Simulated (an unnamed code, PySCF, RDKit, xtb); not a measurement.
# Which structure has the formula CH11NSi3?, part 2 of 2

Given the formula CH11NSi3 and nothing else, which arrangement of the atoms is the most stable in the gas at 298.15 K, and what are its properties?

xtb, the unnamed code and PySCF; isolated molecules.

## 11. c076a at CCSD(T)/def2-SVP

input.yaml reads:

```yaml
crystal:
  periodic: [false, false, false]
  atoms:
    - symbol: C
      position_ang: [2.134500, 2.405401, -2.293712]
    - symbol: "N"
      position_ang: [0.833152, -0.339991, -2.207077]
    - symbol: Si
      position_ang: [0.904781, 1.198345, -3.033914]
    - symbol: Si
      position_ang: [-0.112798, -0.804230, -0.815446]
    - symbol: Si
      position_ang: [-1.769354, 0.796861, -0.353468]
    - symbol: H
      position_ang: [1.879331, 2.631826, -1.245638]
    - symbol: H
      position_ang: [3.157880, 1.996779, -2.311443]
    - symbol: H
      position_ang: [2.139586, 3.355109, -2.854072]
    - symbol: H
      position_ang: [1.265220, 0.937450, -4.462296]
    - symbol: H
      position_ang: [-0.464286, 1.797183, -2.966615]
    - symbol: H
      position_ang: [1.519955, -1.029152, -2.512229]
    - symbol: H
      position_ang: [-0.770104, -2.133733, -1.035613]
    - symbol: H
      position_ang: [0.720976, -0.959573, 0.424931]
    - symbol: H
      position_ang: [-2.481035, 0.356764, 0.887832]
    - symbol: H
      position_ang: [-1.173317, 2.144856, -0.096146]
    - symbol: H
      position_ang: [-2.767973, 0.913387, -1.458593]
basis:
  gaussian: {orbitals: def2-SVP}
correlation: {method: ccsd_t, frozen_orbitals: {"N": 1, C: 1, H: 0, Si: 5}}
```

Launch:

```
$ dft run input.yaml --threads 2 --pin off --max-ram 4350MiB --events-out events.jsonl --progress --plain --runs-dir runs
```

Log, cut to the lines that bear on the results:

```text
Warning: RAYON_NUM_THREADS=2 ignored (pool sized by the plan → 2); use --threads N
Functional definition: HF
  name "HF"
[...]
1358 factors; integrals over basis functions are off by at most 1.2e-3 eV
[...]
mean field -26265.10956172 eV, -965.2249732626 hartree, gradient 1.4e-6 eV, S^2 0.000000; 0 other end points of the search recorded, 0 dependent functions left out
17 core orbitals not correlated: weight in the atoms' cores, before any rotation towards them, 1.000 or more for the frozen orbitals, at most 0.000 for the correlated occupied ones
reference -26265.10956172 eV, -965.2249732626 hartree; 16, 16 occupied and 104, 104 virtual orbitals, 1358 factors
second order -16.84589380 eV of doubles, -0.00000000 eV of singles
cycle   1  -18.42188300 eV  change    -1.6e0 eV  update   1.0e-1
[...]
cycle   8  -19.13318434 eV  change   -9.7e-6 eV  update   3.3e-5
perturbative correction -0.51698853 eV, -0.0189989782 hartree
Total energy: -26284.75973460 eV, -965.9471037965 hartree
```

It took 51 s on 2 threads of AMD EPYC (Zen 3), shared host; peak memory 0.85 GiB.

## 12. Free energies and the winner

Energies in kcal/mol from c031b; G adds the thermal terms to the CCSD(T)/def2-SVP + MP2/def2-TZVPP - MP2/def2-SVP energy. The columns left of the relaxed level are at the tight-binding geometries.

```tsv
label	SMILES	spin	GFN2-xTB	HF/STO-3G	r2SCAN-D4/def2-SVP	r2SCAN-D4/def2-SVP, relaxed	HF/def2-SVP	MP2/def2-SVP	CCSD(T)/def2-SVP + MP2/def2-TZVPP - MP2/def2-SVP	G	share at equilibrium	T1
c031b	C[SiH2]N([SiH3])[SiH3]	singlet	0.0	0.0	0.0	0.0	0.0	0.0	0.0	0.0	100.0 %	0.011
c575a	[SiH3]C[SiH2]N[SiH3]	singlet	18.5	10.5	12.1	11.9	12.9	13.6	13.8	12.4	< 0.1 %	0.011
c076a	C[SiH2]N[SiH2][SiH3]	singlet	24.5	8.0	12.8	11.4	16.2	16.3	15.4	15.9	< 0.1 %	0.011
```

Lowest found: c031b, `C[SiH2]N([SiH3])[SiH3]`, a singlet of point group C1. Bond lengths: C1–Si3 1.872 Å, N2–Si3 1.763 Å, N2–Si4 1.755 Å, N2–Si5 1.754 Å, C1–H6 1.102 Å, C1–H7 1.102 Å, C1–H8 1.102 Å, Si3–H9 1.496 Å, Si3–H10 1.497 Å, Si4–H11 1.495 Å, Si4–H12 1.495 Å, Si4–H13 1.495 Å, Si5–H14 1.495 Å, Si5–H15 1.495 Å, Si5–H16 1.495 Å. Some angles: C1–Si3–N2 112.0°, Si3–N2–Si4 119.5°, Si3–N2–Si5 120.5°, Si4–N2–Si5 120.0°, C1–Si3–H9 109.7°, C1–Si3–H10 110.2°, N2–Si3–H9 110.1°, N2–Si3–H10 106.0°, Si3–C1–H6 111.1°, Si3–C1–H7 110.8°.

```xyz
16

C    -1.6072   -1.6629    0.1151
N     0.4880    0.0978    1.3785
Si   -0.1000   -1.5570    1.2208
Si    0.3434    0.9229    2.9206
Si    1.2093    0.9204    0.0079
H    -1.3739   -1.3269   -0.9083
H    -2.4229   -1.0325    0.5037
H    -1.9749   -2.7002    0.0512
H     0.9825   -2.4381    0.6826
H    -0.4424   -2.0078    2.6065
H     0.7949    2.3336    2.7192
H    -1.0713    0.9290    3.4044
H     1.1888    0.2907    3.9787
H     1.2576   -0.0522   -1.1260
H     2.5965    1.3874    0.3108
H     0.4090    2.1108   -0.4150
```

## 13. Density, orbitals and dipole (PBE0/def2-SVPD)

input.yaml reads:

```yaml
crystal:
  periodic: [false, false, false]
  atoms:
    - {symbol: C, position_ang: [-1.607212, -1.662942, 0.115067]}
    - {symbol: "N", position_ang: [0.487956, 0.097795, 1.378469]}
    - {symbol: Si, position_ang: [-0.099965, -1.556983, 1.220791]}
    - {symbol: Si, position_ang: [0.343397, 0.922888, 2.920577]}
    - {symbol: Si, position_ang: [1.209337, 0.920392, 0.007880]}
    - {symbol: H, position_ang: [-1.373926, -1.326898, -0.908327]}
    - {symbol: H, position_ang: [-2.422851, -1.032472, 0.503728]}
    - {symbol: H, position_ang: [-1.974915, -2.700184, 0.051185]}
    - {symbol: H, position_ang: [0.982501, -2.438070, 0.682642]}
    - {symbol: H, position_ang: [-0.442425, -2.007795, 2.606514]}
    - {symbol: H, position_ang: [0.794877, 2.333571, 2.719183]}
    - {symbol: H, position_ang: [-1.071264, 0.928961, 3.404444]}
    - {symbol: H, position_ang: [1.188770, 0.290719, 3.978749]}
    - {symbol: H, position_ang: [1.257644, -0.052170, -1.125952]}
    - {symbol: H, position_ang: [2.596533, 1.387426, 0.310770]}
    - {symbol: H, position_ang: [0.409046, 2.110769, -0.415021]}
basis:
  gaussian:
    orbitals: def2-SVPD
hamiltonian:
  xc: pbe0
output: {forces: true, orbitals: {seedname: orbitals}}
```

Launch:

```
$ dft run input.yaml --threads 2 --pin off --max-ram 4350MiB --events-out events.jsonl --progress --plain --runs-dir runs
```

Log, cut to the lines that bear on the results:

```text
Warning: RAYON_NUM_THREADS=2 ignored (pool sized by the plan → 2); use --threads N
Functional definition: PBE0
  name "PBE0"
[...]
1783 factors; their error is unknown
[...]
mean field -26318.52017949 eV, -967.1877772625 hartree, gradient 4.5e-5 eV, S^2 0.000000; 0 other end points of the search recorded, 0 dependent functions left out
[...]
reference -26318.52022528 eV, -967.1877789453 hartree; 33, 33 occupied and 167, 167 virtual orbitals, 1783 factors
[...]
Atom 11 at    -1.071264     0.928961     3.404444 Å, force     0.002682    -0.013908    -0.014215 eV/Å
Atom 12 at     1.188770     0.290719     3.978749 Å, force    -0.001407    -0.014378    -0.017882 eV/Å
Atom 13 at     1.257644    -0.052170    -1.125952 Å, force     0.000401    -0.007565    -0.003768 eV/Å
Atom 14 at     2.596533     1.387426     0.310770 Å, force    -0.006583    -0.007633     0.018344 eV/Å
Atom 15 at     0.409046     2.110769    -0.415021 Å, force    -0.007166    -0.007541     0.020610 eV/Å
Dipole moment:    -0.133123    -0.056369    -0.087826 e Å
```

It took 21 s on 2 threads of AMD EPYC (Zen 3), shared host; peak memory 0.66 GiB.

## 14. Frequencies after a tight-binding relaxation (GFN2-xTB)

start.xyz reads:

```xyz
16
c031b
C     -1.607212    -1.662942     0.115067
N      0.487956     0.097795     1.378469
Si    -0.099965    -1.556983     1.220791
Si     0.343397     0.922888     2.920577
Si     1.209337     0.920392     0.007880
H     -1.373926    -1.326898    -0.908327
H     -2.422851    -1.032472     0.503728
H     -1.974915    -2.700184     0.051185
H      0.982501    -2.438070     0.682642
H     -0.442425    -2.007795     2.606514
H      0.794877     2.333571     2.719183
H     -1.071264     0.928961     3.404444
H      1.188770     0.290719     3.978749
H      1.257644    -0.052170    -1.125952
H      2.596533     1.387426     0.310770
H      0.409046     2.110769    -0.415021
```

Launch:

```
$ xtb start.xyz --gfn 2 --ohess tight
```

Log, cut to the lines that bear on the results:

```text
[...]
         ::                     SUMMARY                     ::
         :::::::::::::::::::::::::::::::::::::::::::::::::::::
         :: total energy             -15.927057622553 Eh    ::
         :: gradient norm              0.000552768344 Eh/a0 ::
         :: HOMO-LUMO gap              4.547191789599 eV    ::
         ::.................................................::
         :: SCC energy               -16.105203028074 Eh    ::
         :: -> isotropic ES            0.054771010490 Eh    ::
         :: -> anisotropic ES          0.006655529624 Eh    ::
         :: -> anisotropic XC          0.005861304826 Eh    ::
         :: -> dispersion             -0.013673046443 Eh    ::
         :: repulsion energy           0.178145405521 Eh    ::
         :: add. restraining           0.000000000000 Eh    ::
         :: total charge              -0.000000000000 e     ::
         :::::::::::::::::::::::::::::::::::::::::::::::::::::
[...]
          | TOTAL ENERGY              -15.927057622560 Eh   |
          | TOTAL ENTHALPY            -15.808770913050 Eh   |
          | TOTAL FREE ENERGY         -15.856371415070 Eh   |
          | GRADIENT NORM               0.000552766700 Eh/α |
[...]
```

## 15. Electronic excitations (TD-PBE0/def2-SVPD)

An in-house driver calls PySCF's response routines at TD-PBE0/def2-SVPD; it has no typed input.

Log:

```text
coarse grid: 13840 points
cycle   1  E = -967.0171128908  dE = -8.034e-02  |g| = 4.892e-01  |ddm| = 4.535e+00
cycle   2  E = -966.9546099238  dE =  6.250e-02  |g| = 7.004e-01  |ddm| = 1.338e+00
cycle   3  E = -967.0692262760  dE = -1.146e-01  |g| = 9.610e-02  |ddm| = 8.250e-01
cycle   4  E = -967.0713709204  dE = -2.145e-03  |g| = 3.099e-02  |ddm| = 1.572e-01
cycle   5  E = -967.0716218611  dE = -2.509e-04  |g| = 5.250e-03  |ddm| = 4.241e-02
cycle   6  E = -967.0716303463  dE = -8.485e-06  |g| = 8.227e-04  |ddm| = 1.091e-02
final grid: 117072 points
cycle   7  E = -967.1878967194  dE = -1.337e-05  |g| = 6.060e-03  |ddm| = 6.877e-02
cycle   8  E = -967.1878868872  dE =  9.832e-06  |g| = 8.885e-03  |ddm| = 1.660e-02
cycle   9  E = -967.1879056928  dE = -1.881e-05  |g| = 9.749e-04  |ddm| = 9.796e-03
cycle  10  E = -967.1879059266  dE = -2.337e-07  |g| = 7.262e-05  |ddm| = 1.110e-03
cycle  11  E = -967.1879059281  dE = -1.515e-09  |g| = 1.535e-05  |ddm| = 2.187e-04
cycle  12  E = -967.1879059282  dE = -8.959e-11  |g| = 2.854e-06  |ddm| = 4.427e-05
converged SCF energy = -967.1879059282

Static polarisability (au): isotropic 100.462, principal 90.235 102.854 108.297

Singlet excitations
state   eV       nm        f      main configurations
  1   5.9330    209.0   0.00317   H->L 0.99
  2   6.8367    181.4   0.02612   H->L+1 0.97
  3   7.0948    174.8   0.05856   H->L+2 0.72, H->L+3 0.23
  4   7.1677    173.0   0.00713   H->L+3 0.69, H->L+2 0.23
  5   7.3729    168.2   0.00496   H->L+4 0.88
  6   7.4341    166.8   0.01882   H->L+5 0.82, H->L+7 0.08
  7   7.6159    162.8   0.02537   H->L+6 0.88
  8   7.7533    159.9   0.01065   H->L+7 0.78

Triplet excitations (Tamm-Dancoff, eV): 5.6188 6.6452 6.8550
```

The roots found:

```tsv
excited state	energy (eV)	strength
1	5.933	0.0032
2	6.837	0.0261
3	7.095	0.0586
4	7.168	0.0071
5	7.373	0.0050
6	7.434	0.0188
7	7.616	0.0254
8	7.753	0.0106
```

## 16. NMR shieldings (GIAO PBE0/pcSseg-1)

An in-house driver calls PySCF's response routines at GIAO PBE0/pcSseg-1; it has no typed input.

Log:

```text
coarse grid: 13840 points
cycle   1  E = -967.3975996535  dE = -5.850e-02  |g| = 5.114e-01  |ddm| = 3.468e+00
cycle   2  E = -967.3358667486  dE =  6.173e-02  |g| = 7.214e-01  |ddm| = 9.716e-01
cycle   3  E = -967.4522738307  dE = -1.164e-01  |g| = 9.736e-02  |ddm| = 6.750e-01
cycle   4  E = -967.4543221403  dE = -2.048e-03  |g| = 2.770e-02  |ddm| = 1.083e-01
cycle   5  E = -967.4545117317  dE = -1.896e-04  |g| = 6.392e-03  |ddm| = 2.856e-02
cycle   6  E = -967.4545211059  dE = -9.374e-06  |g| = 5.739e-04  |ddm| = 7.483e-03
final grid: 117072 points
cycle   7  E = -967.4799993647  dE = -1.328e-05  |g| = 6.044e-03  |ddm| = 1.696e-02
cycle   8  E = -967.4799911755  dE =  8.189e-06  |g| = 8.511e-03  |ddm| = 1.185e-02
cycle   9  E = -967.4800077119  dE = -1.654e-05  |g| = 9.580e-04  |ddm| = 7.183e-03
cycle  10  E = -967.4800079053  dE = -1.933e-07  |g| = 2.167e-04  |ddm| = 9.021e-04
cycle  11  E = -967.4800079159  dE = -1.063e-08  |g| = 2.086e-05  |ddm| = 1.873e-04
cycle  12  E = -967.4800079160  dE = -8.185e-11  |g| = 3.421e-06  |ddm| = 3.283e-05
converged SCF energy = -967.4800079160

GIAO shielding tensors (ppm)
atom      isotropic    diamagn.    paramagn.     s11        s22        s33       span
  0 C      186.103     255.753     -69.650    173.792    188.037    196.481     22.689
  1 N      280.399     332.041     -51.642    264.955    282.095    294.147     29.192
  2 Si     369.723     880.673    -510.950    320.705    369.254    419.209     98.504
  3 Si     397.573     878.508    -480.935    360.438    365.130    467.149    106.711
  4 Si     398.199     881.135    -482.936    358.992    368.308    467.297    108.305
  5 H       30.642      33.432      -2.790     26.193     29.404     36.327     10.134
  6 H       30.848      31.609      -0.762     26.678     28.915     36.951     10.273
  7 H       31.289      28.684       2.605     27.137     27.483     39.247     12.110
  8 H       26.464      29.398      -2.934     22.620     25.222     31.550      8.930
  9 H       26.505      29.037      -2.531     22.572     25.978     30.966      8.395
 10 H       26.575      27.980      -1.405     23.005     25.301     31.419      8.414
 11 H       26.547      28.373      -1.826     22.828     25.039     31.772      8.943
 12 H       26.563      27.377      -0.814     23.013     24.516     32.160      9.148
 13 H       26.621      31.287      -4.666     23.005     25.855     31.004      7.998
 14 H       26.575      29.542      -2.967     23.022     24.553     32.149      9.127
 15 H       26.599      30.849      -4.251     23.231     24.535     32.029      8.798
```

Isotropic shieldings, averaged over atoms that the bond graph makes equivalent (absolute, not shifts):

```tsv
atoms	shielding (ppm)
C1	186.1
N2	280.4
Si3	369.7
Si4, Si5	397.9
H6, H7, H8	30.93
H9, H10	26.48
H11, H12, H13, H14, H15, H16	26.58
```

## 17. The cation at the same geometry (PBE0/def2-SVPD)

Edit input.yaml of step 13 so:

```diff
@@ -4,3 +4,3 @@
     - {symbol: C, position_ang: [-1.607212, -1.662942, 0.115067]}
-    - {symbol: "N", position_ang: [0.487956, 0.097795, 1.378469]}
+    - {symbol: N, position_ang: [0.487956, 0.097795, 1.378469]}
     - {symbol: Si, position_ang: [-0.099965, -1.556983, 1.220791]}
@@ -20,6 +20,5 @@
 basis:
-  gaussian:
-    orbitals: def2-SVPD
-hamiltonian:
-  xc: pbe0
-output: {forces: true, orbitals: {seedname: orbitals}}
+  gaussian: {orbitals: def2-SVPD}
+total_charge: 1
+magnetization: {spin_polarized: true, initial_magnetization: 1}
+hamiltonian: {xc: pbe0}
```

Launch:

```
$ dft run input.yaml --threads 2 --pin off --max-ram 4350MiB --events-out events.jsonl --progress --plain --runs-dir runs
```

Log, cut to the lines that bear on the results:

```text
Warning: RAYON_NUM_THREADS=2 ignored (pool sized by the plan → 2); use --threads N
[... 2 set-up lines as earlier in the session ...]
[...]
1783 factors; their error is unknown
[...]
mean field -26309.40928145 eV, -966.8529579352 hartree, gradient 6.6e-5 eV, S^2 0.758110; 0 other end points of the search recorded, 0 dependent functions left out
reference -26309.40932545 eV, -966.8529595520 hartree; 33, 32 occupied and 167, 168 virtual orbitals, 1783 factors
Total energy: -26309.40932545 eV, -966.8529595520 hartree
```

Run time: 28 s. Hardware: 2 threads of AMD EPYC (Zen 3), shared host; peak memory 0.84 GiB.

Difference from the parent: 9.11 eV.

## 18. The anion at the same geometry (PBE0/def2-SVPD)

input.yaml reads:

```yaml
basis:
  gaussian:
    orbitals: def2-SVPD
crystal:
  periodic: [false, false, false]
  atoms:
    - symbol: C
      position_ang: [-1.607212, -1.662942, 0.115067]
    - symbol: "N"
      position_ang: [0.487956, 0.097795, 1.378469]
    - symbol: Si
      position_ang: [-0.099965, -1.556983, 1.220791]
    - symbol: Si
      position_ang: [0.343397, 0.922888, 2.920577]
    - symbol: Si
      position_ang: [1.209337, 0.920392, 0.007880]
    - symbol: H
      position_ang: [-1.373926, -1.326898, -0.908327]
    - symbol: H
      position_ang: [-2.422851, -1.032472, 0.503728]
    - symbol: H
      position_ang: [-1.974915, -2.700184, 0.051185]
    - symbol: H
      position_ang: [0.982501, -2.438070, 0.682642]
    - symbol: H
      position_ang: [-0.442425, -2.007795, 2.606514]
    - symbol: H
      position_ang: [0.794877, 2.333571, 2.719183]
    - symbol: H
      position_ang: [-1.071264, 0.928961, 3.404444]
    - symbol: H
      position_ang: [1.188770, 0.290719, 3.978749]
    - symbol: H
      position_ang: [1.257644, -0.052170, -1.125952]
    - symbol: H
      position_ang: [2.596533, 1.387426, 0.310770]
    - symbol: H
      position_ang: [0.409046, 2.110769, -0.415021]
total_charge: -1
magnetization:
  spin_polarized: true
  initial_magnetization: 1
hamiltonian:
  xc: pbe0
scf:
  lower_state_search: off
```

Launch:

```
$ dft run input.yaml --threads 2 --pin off --max-ram 4350MiB --events-out events.jsonl --progress --plain --runs-dir runs
```

Log, cut to the lines that bear on the results:

```text
Warning: RAYON_NUM_THREADS=2 ignored (pool sized by the plan → 2); use --threads N
[... 2 set-up lines as earlier in the session ...]
[...]
1783 factors; their error is unknown
[...]
mean field -26317.33486623 eV, -967.1442178037 hartree, gradient 3.3e-6 eV, S^2 0.752372; 0 other end points of the search recorded, 0 dependent functions left out
reference -26317.33492483 eV, -967.1442199574 hartree; 34, 33 occupied and 166, 167 virtual orbitals, 1783 factors
Total energy: -26317.33492483 eV, -967.1442199574 hartree
Checks for a lower state left out: stability, starts, cluster_reference, orbital_swaps, neighbouring_geometries, increment
```

Run time: 30 s. Hardware: 2 threads of AMD EPYC (Zen 3), shared host; peak memory 0.77 GiB.

Parent less the species with the added electron: -1.19 eV. The extra electron isn't bound at this geometry, so the number measures the basis, not the molecule.

## 19. The triplet at the same geometry (PBE0/def2-SVPD)

Edit input.yaml of step 18 so:

```diff
@@ -1,4 +1 @@
-basis:
-  gaussian:
-    orbitals: def2-SVPD
 crystal:
@@ -38,9 +35,5 @@
       position_ang: [0.409046, 2.110769, -0.415021]
-total_charge: -1
-magnetization:
-  spin_polarized: true
-  initial_magnetization: 1
-hamiltonian:
-  xc: pbe0
-scf:
-  lower_state_search: off
+basis:
+  gaussian: {orbitals: def2-SVPD}
+magnetization: {spin_polarized: true, initial_magnetization: 2}
+hamiltonian: {xc: {name: PBE0}}
```

Launch:

```
$ dft run input.yaml --threads 2 --pin off --max-ram 4350MiB --events-out events.jsonl --progress --plain --runs-dir runs
```

Log, cut to the lines that bear on the results:

```text
Warning: RAYON_NUM_THREADS=2 ignored (pool sized by the plan → 2); use --threads N
[... 2 set-up lines as earlier in the session ...]
[...]
1783 factors; their error is unknown
[...]
mean field -26312.94291790 eV, -966.9828166797 hartree, gradient 3.0e-5 eV, S^2 2.007208; 2 other end points of the search recorded, 0 dependent functions left out
reference -26312.94296707 eV, -966.9828184865 hartree; 34, 32 occupied and 166, 168 virtual orbitals, 1783 factors
Total energy: -26312.94296707 eV, -966.9828184865 hartree
```

Run time: 39 s. Hardware: 2 threads of AMD EPYC (Zen 3), shared host; peak memory 0.87 GiB.

It lies 5.58 eV above the singlet.

## 20. What came out

The summary covers parts 1 to 2.

| quantity | value |
| --- | --- |
| lowest structure found | C[SiH2]N([SiH3])[SiH3], singlet, C1 |
| next finalist | [SiH3]C[SiH2]N[SiH3], singlet, 12.4 kcal/mol higher in G |
| share at equilibrium, among the finalists | 100.0 % |
| funnel | 136 starts, 129 minima at GFN2-xTB, 16 screening runs, 6 relaxed, 3 ranked |
| harmonic wavenumbers, lowest and highest (r2SCAN-D4/def2-SVP) | 43 and 3144 cm⁻¹ |
| rotational constants, same geometry | 0.0881, 0.05845, 0.0405 cm⁻¹ |
| dipole moment (PBE0/def2-SVPD) | 0.81 D |
| HOMO energy (PBE0/def2-SVPD) | -7.44 eV |
| LUMO energy (PBE0/def2-SVPD) | -0.17 eV |
| HOMO–LUMO gap (PBE0/def2-SVPD) | 7.27 eV |
| lowest excitation (TD-PBE0/def2-SVPD) | 5.93 eV (f = 0.003) |
| strongest of the states computed, same level | 7.09 eV (f = 0.059) |
| lowest triplet excitation, same level, Tamm-Dancoff | 5.62 eV |
| vertical ionisation energy | 9.11 eV |
| vertical electron affinity | -1.19 eV (unbound: the value depends on the basis) |
| vertical triplet less singlet | +5.58 eV |

The lowest structure found is `C[SiH2]N([SiH3])[SiH3]`. Among the finalists first place is clear (12.4 kcal/mol); structures outside the list aren't covered. GFN2-xTB, HF/STO-3G, r2SCAN-D4/def2-SVP, r2SCAN-D4/def2-SVP, relaxed, HF/def2-SVP and MP2/def2-SVP already put its bonding pattern lowest among the structures in one piece. The search is not exhaustive (a finite list of starts, one conformer a finalist), so a lower isomer can't be ruled out. Patterns outside the rules of the enumeration were met only by chance.
